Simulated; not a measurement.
**Monolayer CdIBr (1H type, a generated structure): simulated STM**

Aim: relax monolayer CdIBr (1H type, a generated structure), then simulate its STM images at several biases.

Program: an electronic-structure code. Level of theory: DFT PBE+D3(BJ), scalar-relativistic, plane waves, PAW. These are calculated values, not measurements.

### 1 Starting point

Symmetry: P3m1, No. 156, trigonal system. Conventional cell: a = 3.541 Å, b = 3.541 Å, c = 21.324 Å, α = 90.00°, β = 90.00°, γ = 120.00°. Cd (site symmetry 3m) is surrounded by 3 I at 2.63 Å and 3 Br at 2.63 Å. Br (site symmetry 3m) is surrounded by 3 Cd at 2.63 Å. I (site symmetry 3m) has 3 Cd at 2.63 Å as nearest neighbours.

As a file:

```
CELL_PARAMETERS angstrom
3.54100 0.00000 0.00000
-1.77050 3.06659 0.00000
0.00000 0.00000 21.32436
ATOMIC_POSITIONS crystal
Cd 0.00000 0.00000 0.50000
Br 0.33333 0.66667 0.57795
I 0.33333 0.66667 0.42205
```

Free-standing sheet.

### 2 Relaxing the sheet and its cell in the plane

Input file input.yaml:

```yaml
crystal:
  lattice:
    - [3.54099664, 0.0, 0.0]
    - [-1.77049832, 3.06659304, 0.0]
    - [0.0, 0.0, 21.3243648375]
  atoms:
    - { symbol: Cd, position: [0.0, 0.0, 0.5] }
    - { symbol: Br, position: [0.33333333, 0.66666667, 0.5779475699] }
    - { symbol: I, position: [0.33333333, 0.66666667, 0.4220524301] }
basis:
  ecutwfc: 420.0
  fft_grid_basis: typed
kpoints:
  mp_grid: { grid: [12, 12, 1] }
hamiltonian:
  xc: pbe
  dispersion: d3bj
  pseudopotentials: { kind: paw }
scf:
  occupations: { method: gaussian, width: 0.05 }
output:
  forces: true
  eigenvalues: true
  stress: true
efield:
  axis: 3
  dipole_correction: true
  ramp_width: 0.04
relax:
  adjacent_minimum: "off"
  f_tol: 0.02
  max_steps: 60
  cell: { fix: [c, alpha, beta], stress_tol: 0.05 }
```

Launch:

```
dft run input.yaml --threads 1 --pin off --max-ram 2211MiB --backend cpu --events-out ev --progress --plain --runs-dir out
```

The log of the run:

```text
Warning: RAYON_NUM_THREADS=1 ignored (pool sized by the plan → 1); use --threads N
Engine: dft, aarch64-unknown-linux-gnu
Pseudopotentials: kind: paw
Pseudopotential: Cd, paw, valence charge 20, recommended cutoff 420 eV (normal), Cd.paw
Pseudopotential: Br, paw, valence charge 7, recommended cutoff 420 eV (normal), Br.paw
Pseudopotential: I, paw, valence charge 17, recommended cutoff 420 eV (normal), I.paw
Functional definition: PBE
  parameter kappa = 0.804
  parameter beta = 0.06672455060314922
  exchange = pbe_x(kappa = kappa, mu = beta*pi^2/3)
  correlation = pbe_c(beta = beta)
Crystal: 3 atoms, lattice volume = 231.557 Å³
Basis set: ecut = 420 eV, 4457 PW (Γ), exchange–correlation on 48×48×288 points (8 copies of the dense FFT grid, shifted against one another)
Bands: 27, of which v1, the nominal top of the filled ones, is band 22 counted from 1 (21 counted from 0)
Symmetry: 6 space group operations
Space group: P3m1 (ITA 156), of the structure as read, at distance tolerance 6.1e-5 Å
k-points: 19 of 144 (time reversal used)
Non-local potential: Cd, projectors of the file, l = 0: 3, l = 1: 2, l = 2: 2, l = 3: 1
Non-local potential: Br, projectors of the file, l = 0: 2, l = 1: 2, l = 2: 2
Non-local potential: I, projectors of the file, l = 0: 2, l = 1: 2, l = 2: 2, l = 3: 2
PAW form: soft (Blöchl's): semilocal exchange-correlation on the pseudo side does not see the compensation charge
PAW one-centre angular grid: Cd, 590 points (default); XC on 64 Gauss nodes
PAW one-centre angular grid: Br, 110 points (default); XC on 64 Gauss nodes
PAW one-centre angular grid: I, 590 points (default); XC on 64 Gauss nodes
Initial density: superposition of atomic densities (neutral atoms: chi_scale 0, normalization atom), corrected by the library's trained network
Initial wavefunctions: pseudopotential atomic-orbital guess
Functional: x = pbe(κ = 0.804, μ = 0.2195149727645171), c = pbe(β = 0.06672455060314922)
SCF iter   1: F=—  HF=-18551.241618 eV  |F-HF|=—  |Δ(HF+E_count)|=         —  Δρ=1.37e-3  dr2=4.94e-3  ethr=1.77e-3  p=-0.035 e·Å  D=-2.74e-2 V/Å  ΔV_dip=0.58 eV  dr2_dipole=5.83e-4  V_vac-E_F(+/−)=4.58/3.99 eV  ⟨swp⟩=14.8  Hψ=3579  notcnv=0
efield: sawtooth ramp at fractional position 0.9800 (placed from the atoms, in the widest stretch of the axis that holds none; the zero of the levels goes with the place), width 0.0400; the density the first Hamiltonian is built on has a dipole p = -0.035 e·Å; the dipole correction subtracts the counter field D = -2.74e-2 V/Å, which shifts the + side's vacuum level by +0.58 eV against the − side's; the planar-averaged density in the ramp window peaks in size at 8.6e-6 e/Å³
preconditioner: auto → Resta (q_TF=auto, 2.069 Å⁻¹)  ε∞=2.0  [insulator: Δε(μ)=1.743 eV  Ē_g=12.423 eV  σ=0.050 eV  W_gap=1.00  n_scr=20 (ndim 8)  ℏωp=12.4 eV  f_vac=0.676  D(μ)=0.00/eV (n_scr^D=0)  ε∞_Penn≈2.0  vacuum switching on, ρ_ref=1.1e-2 e/Å³]
SCF iter   2: F=—  HF=-18551.243520 eV  |F-HF|=—  |Δ(HF+E_count)|=   1.90e-3  Δρ=6.64e-4  dr2=1.27e-3  ethr=1.12e-5  p=-0.046 e·Å  D=-3.63e-2 V/Å  ΔV_dip=0.77 eV  dr2_dipole=1.06e-4  V_vac-E_F(+/−)=4.65/3.88 eV  ⟨swp⟩=2.9  Hψ=1293  notcnv=0  defer=18
SCF iter   3: F=—  HF=-18551.243566 eV  |F-HF|=—  |Δ(HF+E_count)|=   4.63e-5  Δρ=3.05e-4  dr2=3.49e-4  ethr=2.89e-6  p=-0.043 e·Å  D=-3.35e-2 V/Å  ΔV_dip=0.71 eV  dr2_dipole=1.08e-4  V_vac-E_F(+/−)=4.59/3.88 eV  ⟨swp⟩=2.5  Hψ=768  notcnv=0  defer=18
SCF iter   4: F=—  HF=-18551.243630 eV  |F-HF|=—  |Δ(HF+E_count)|=   6.37e-5  Δρ=1.04e-4  dr2=3.60e-5  ethr=7.94e-7  p=-0.047 e·Å  D=-3.66e-2 V/Å  ΔV_dip=0.78 eV  dr2_dipole=2.23e-6  V_vac-E_F(+/−)=4.62/3.84 eV  ⟨swp⟩=3.0  Hψ=828  notcnv=0  defer=18
SCF iter   5: F=—  HF=-18551.243733 eV  |F-HF|=—  |Δ(HF+E_count)|=   1.03e-4  Δρ=3.74e-5  dr2=3.93e-6  ethr=8.18e-8  p=-0.047 e·Å  D=-3.65e-2 V/Å  ΔV_dip=0.78 eV  dr2_dipole=2.11e-7  V_vac-E_F(+/−)=4.62/3.84 eV  ⟨swp⟩=2.4  Hψ=863  notcnv=0  defer=19
SCF iter   6: F=—  HF=-18551.243737 eV  |F-HF|=—  |Δ(HF+E_count)|=   3.65e-6  Δρ=1.28e-5  dr2=3.01e-7  ethr=8.93e-9  p=-0.047 e·Å  D=-3.67e-2 V/Å  ΔV_dip=0.78 eV  dr2_dipole=1.52e-9  V_vac-E_F(+/−)=4.62/3.84 eV  ⟨swp⟩=2.3  Hψ=767  notcnv=0  defer=19
iter 7 did not close the SCF: its close was put off until two iterations running show no level that it waits for move by more than its bar (scf_convergence_deferred on its scf_iter line)
SCF iter   7: F=-18551.243737 eV  HF=-18551.243737 eV  |F-HF|=2.58e-8  |Δ(HF+E_count)|=   5.34e-7  Δρ=3.33e-6  dr2=5.88e-8  ethr=2.27e-10  p=-0.047 e·Å  D=-3.67e-2 V/Å  ΔV_dip=0.78 eV  dr2_dipole=3.47e-11  V_vac-E_F(+/−)=4.62/3.84 eV  ⟨swp⟩=14.6  Hψ=2821  notcnv=0
iter 8 did not close the SCF: its close was put off until two iterations running show no level that it waits for move by more than its bar (scf_convergence_deferred on its scf_iter line)
SCF iter   8: F=-18551.243737 eV  HF=-18551.243737 eV  |F-HF|=1.16e-8  |Δ(HF+E_count)|=  9.20e-10  Δρ=9.83e-7  dr2=1.94e-9  ethr=1.34e-10  p=-0.047 e·Å  D=-3.67e-2 V/Å  ΔV_dip=0.78 eV  dr2_dipole=4.13e-12  V_vac-E_F(+/−)=4.62/3.84 eV  ⟨swp⟩=4.1  Hψ=2096  notcnv=0
SCF iter   9: F=-18551.243737 eV  HF=-18551.243737 eV  |F-HF|=1.21e-9  |Δ(HF+E_count)|=   1.12e-8  Δρ=1.98e-7  dr2=7.32e-11  ethr=4.41e-12  p=-0.047 e·Å  D=-3.67e-2 V/Å  ΔV_dip=0.78 eV  dr2_dipole=1.09e-12  V_vac-E_F(+/−)=4.62/3.84 eV  ⟨swp⟩=4.5  Hψ=1948  notcnv=0
SCF 1 converged in 9 iterations: F = -18551.243737 eV  dr2 = 7.32e-11
relax step   1: F+E_penalty+E_count = -18551.24373727 eV  Δ(F+E_penalty+E_count) = +0.000e0 eV  max|allowed force component| = 4.359e0 eV/Å  Δτ_max = 0.0000 Å  P = +8.119 GPa  Ω = 231.557 Å³  fix = [c, alpha, beta]  reactions: c +7.651 GPa  (9 SCF iters, dr2 threshold 1.00e-7 eV, accepted)
[... from here on, the SCF cycles and remarks between the steps are left out ...]
relax step   2: F+E_penalty+E_count = -18552.31126122 eV  Δ(F+E_penalty+E_count) = -1.068e0 eV  max|allowed force component| = 1.039e0 eV/Å  Δτ_max = 0.1950 Å  P = +4.061 GPa  Ω = 239.209 Å³  energy of the carried Pulay correction = -6.115e-4 eV  fix = [c, alpha, beta]  reactions: c +2.383 GPa  (9 SCF iters, dr2 threshold 3.00e-7 eV, accepted)
relax step   3: F+E_penalty+E_count = -18552.80722808 eV  Δ(F+E_penalty+E_count) = -4.960e-1 eV  max|allowed force component| = 5.876e-1 eV/Å  Δτ_max = 0.0207 Å  P = +1.886 GPa  Ω = 263.011 Å³  energy of the carried Pulay correction = -2.343e-3 eV  fix = [c, alpha, beta]  reactions: c +1.151 GPa  (9 SCF iters, dr2 threshold 3.00e-7 eV, accepted)
relax step   4: F+E_penalty+E_count = -18552.99352162 eV  Δ(F+E_penalty+E_count) = -1.863e-1 eV  max|allowed force component| = 1.865e-1 eV/Å  Δτ_max = 0.0045 Å  P = +0.471 GPa  Ω = 284.839 Å³  energy of the carried Pulay correction = -3.739e-3 eV  fix = [c, alpha, beta]  reactions: c +0.287 GPa  (8 SCF iters, dr2 threshold 3.00e-7 eV, accepted)
relax step   5: F+E_penalty+E_count = -18553.00917686 eV  Δ(F+E_penalty+E_count) = -1.566e-2 eV  max|allowed force component| = 4.058e-2 eV/Å  Δτ_max = 0.0060 Å  P = +0.064 GPa  Ω = 292.515 Å³  energy of the carried Pulay correction = -4.193e-3 eV  fix = [c, alpha, beta]  reactions: c +0.038 GPa  (6 SCF iters, dr2 threshold 3.00e-7 eV, accepted)
relax step   6: F+E_penalty+E_count = -18553.00949419 eV  Δ(F+E_penalty+E_count) = -3.173e-4 eV  max|allowed force component| = 3.376e-3 eV/Å  Δτ_max = 0.0030 Å  P = -0.003 GPa  Ω = 293.660 Å³  energy of the carried Pulay correction = -4.259e-3 eV  fix = [c, alpha, beta]  reactions: c -0.014 GPa  (5 SCF iters, dr2 threshold 1.03e-7 eV, accepted)
relax step   7: F+E_penalty+E_count = -18553.02098514 eV  Δ(F+E_penalty+E_count) = -1.149e-2 eV  max|allowed force component| = 3.578e-3 eV/Å  Δτ_max = 0.0000 Å  P = +0.085 GPa  Ω = 293.660 Å³  fix = [c, alpha, beta]  reactions: c -0.000 GPa  stress off target by 1.27e-1 GPa on what of the cell is left free  SCF on the basis re-selected at this cell (its energy is not comparable with the rows above)  (10 SCF iters)
relax step   8: F+E_penalty+E_count = -18553.02196113 eV  Δ(F+E_penalty+E_count) = -9.760e-4 eV  max|allowed force component| = 5.324e-3 eV/Å  Δτ_max = 0.0030 Å  P = +0.013 GPa  Ω = 296.014 Å³  energy of the carried Pulay correction = -1.326e-4 eV  fix = [c, alpha, beta]  reactions: c -0.009 GPa  (7 SCF iters, dr2 threshold 4.02e-8 eV, accepted)
relax step   9: F+E_penalty+E_count = -18553.02209356 eV  Δ(F+E_penalty+E_count) = -1.324e-4 eV  max|allowed force component| = 5.340e-3 eV/Å  Δτ_max = 0.0000 Å  P = +0.013 GPa  Ω = 296.014 Å³  fix = [c, alpha, beta]  reactions: c -0.009 GPa  stress off target by 2.36e-2 GPa on what of the cell is left free  SCF on the basis re-selected at this cell (its energy is not comparable with the rows above)  (9 SCF iters)
basis re-selected at this cell: Δ(F+E_penalty+E_count) = -1.324e-4 eV, ΔP = -0.000 GPa vs the last step (what re-selecting the basis moved, of the pressure what is left beyond the Pulay correction that the steps carried, after the strain that the cell walked since its last selection, with what the two solves' SCF thresholds leave and, on support functions, any second-order correction that the steps lacked; it is no measure of the basis error at this ecutwfc). This SCF's stress stands 2.36e-2 GPa from its target on what of the cell is left free (relax.cell.stress_tol is 5.00e-2 GPa) and its largest allowed force component is 5.34e-3 eV/Å (relax.f_tol is 2.00e-2 eV/Å): within both
SCF converged after 9 iterations
an eigenvalue changed by more than its tolerance at an iteration that met the thresholds in force, so the SCF went on 2 times, its first undamped step at iteration 8: the last check found none over its tolerance
Free energy (F): -18553.022094 eV
Harris-Foulkes:  -18553.022094 eV  (|F-HF|=4.00e-11)
Internal energy: -18553.022094 eV  (E = F + TS)
E sigma→0 (E₀):  -18553.022094 eV
Fermi energy:    -1.210708 eV
Dipole field:    D = -0.016414 V/Å  (p = -0.026851 e·Å, saw-weighted, corrected)
Work function:   Φ+ = 5.3277 eV   Φ− = 4.9777 eV
Levels:          The Fermi level and band energies are counted from a zero that moves with the ramp; work functions are not
--- Per-component energies (eV) ---
  E_band       = -1272.391606
  E_kinetic    = 826.036039
  E_local      = -32679.660444  (includes V_loc(G=0)·N_el)
  E_nonlocal   = 13.964703
  E_hartree    = 15994.712930
  E_xc         = -567.896760
  E_vxc        = -451.908716  (∫ρ·V_xc dr)
  E_paw        = -11147.259661  (= ΣΔE_a)
  E_vpaw       = -969.962141  (= ΣTr[D̂ρ^β])
  E_aug_tail   = 0.000003  (compensation charges beyond the density's cutoff)
  E_efield     = 0.000220  (sawtooth field / dipole correction)
  E_vefield    = -0.286821  (∫n·V_field dr)
  E_ewald      = 9007.777451
  E_disp       = -0.696576  (pairwise vdW)
  E_smearing   = -0.000000  (= −TS)
  E_closure    = -0.000000  (closes the sum)
  Σ components = -18553.022094   (vs F -18553.022094, Δ=0.00e0)
--- Forces (eV/Å), atoms counted from 1 ---
  atom   1  Cd     0.00000000     0.00000000    -0.00408153
  atom   2  Br    -0.00000000     0.00000000    -0.00125879
  atom   3  I     -0.00000000     0.00000000     0.00534033
  max |Σ_I F_I| component: 1.57e-8 eV/Å
--- Stress (GPa, compression-positive) ---
        0.023626       0.000000       0.000000
        0.000000       0.023626       0.000000
        0.000000       0.000000      -0.009003
  P = ⅓ Tr σ = 0.0127 GPa (0.127 kbar)
--- Band table (eV; the first three rows and the last of 19) ---
  k-point 0: bands = ["-104.0728", "-65.1615", "-65.1615", "-65.1158", "-46.1742", "-46.1684", "-46.1684", "-46.1544", "-46.1544", "-16.5090", "-14.3012", "-10.1295", "-10.1295", "-10.0731", "-10.0183", "-10.0183", "-6.3622", "-3.7399", "-3.3643", "-3.3643", "-2.1160", "-2.1160", "-0.3064", "2.7118", "3.4450", "3.9487", "4.3408"]
[... 3 lines left out ...]
--- Relaxed structure (7 steps of the walk, 7 accepted, 2 SCFs on fresh bases) ---
  F+E_penalty+E_count = -18553.02209356 eV   max|allowed force component| = 5.340e-3 eV/Å   (the final SCF, on the basis selected at the relaxed cell)
  cell:  # Å, volume = 296.0143 Å³
    - [4.003621065059032, -3.257678056834573e-33, 3.178344334362091e-80]
    - [-2.001810532529516, 3.467237549467633, 4.15250298191719e-80]
    - [1.9140423194498837e-79, 3.992625495519088e-79, 21.3243648375]
  atoms:
    - { symbol: Cd, position: [-3.615721657318924e-17, -2.4671622953265837e-17, 0.503814964014416] }
    - { symbol: Br, position: [0.3333333333333334, 0.6666666666666667, 0.5832165500794273] }
    - { symbol: I, position: [0.3333333333333334, 0.6666666666666667, 0.41296848590615687] }
```

Wall time 4.1 min (1 thread of Arm Neoverse N1, shared host); peak memory 0.51 GiB.

The steps of the relaxation:

| step | E - E(step 1) (eV/cell) | largest force component (eV/Å) |
| --- | --- | --- |
| 1 | 0.0000 | 4.3591 |
| 2 | -1.0675 | 1.0388 |
| 3 | -1.5635 | 0.5876 |
| 4 | -1.7498 | 0.1865 |
| 5 | -1.7654 | 0.0406 |
| 6 | -1.7658 | 0.0034 |
| 7 | -1.7772 | 0.0036 |
| 8 | -1.7782 | 0.0053 |
| 9 | -1.7784 | 0.0053 |

Step 1 is the start. Steps 7, 9 each repeat the geometry before them on a plane-wave basis chosen anew, so the energy can jump there without any move.


|  | before | after | change |
| --- | --- | --- | --- |
| a (Å) | 3.541 | 4.004 | +13.1 % |
| b (Å) | 3.541 | 4.004 | +13.1 % |
| γ (°) | 120.00 | 120.00 | -0.0 % |
| thickness between outer atoms (Å) | 3.324 | 3.630 | +9.2 % |

A dipole layer in the vacuum cancels the field that periodic copies would set up if the slab's two faces differ.

From the log: gap on the mesh 1.81 eV; dipole along +c -0.027 e·Å per cell.

### 3 The cell for the images

Clean surface before relaxation. Layers, bottom to top:

| plane | atoms per cell | height over the lowest (Å) |
| --- | --- | --- |
| 1 | I | 0.00 |
| 2 | Cd | 1.94 |
| 3 | Br | 3.63 |

[end of part 1 of 3]
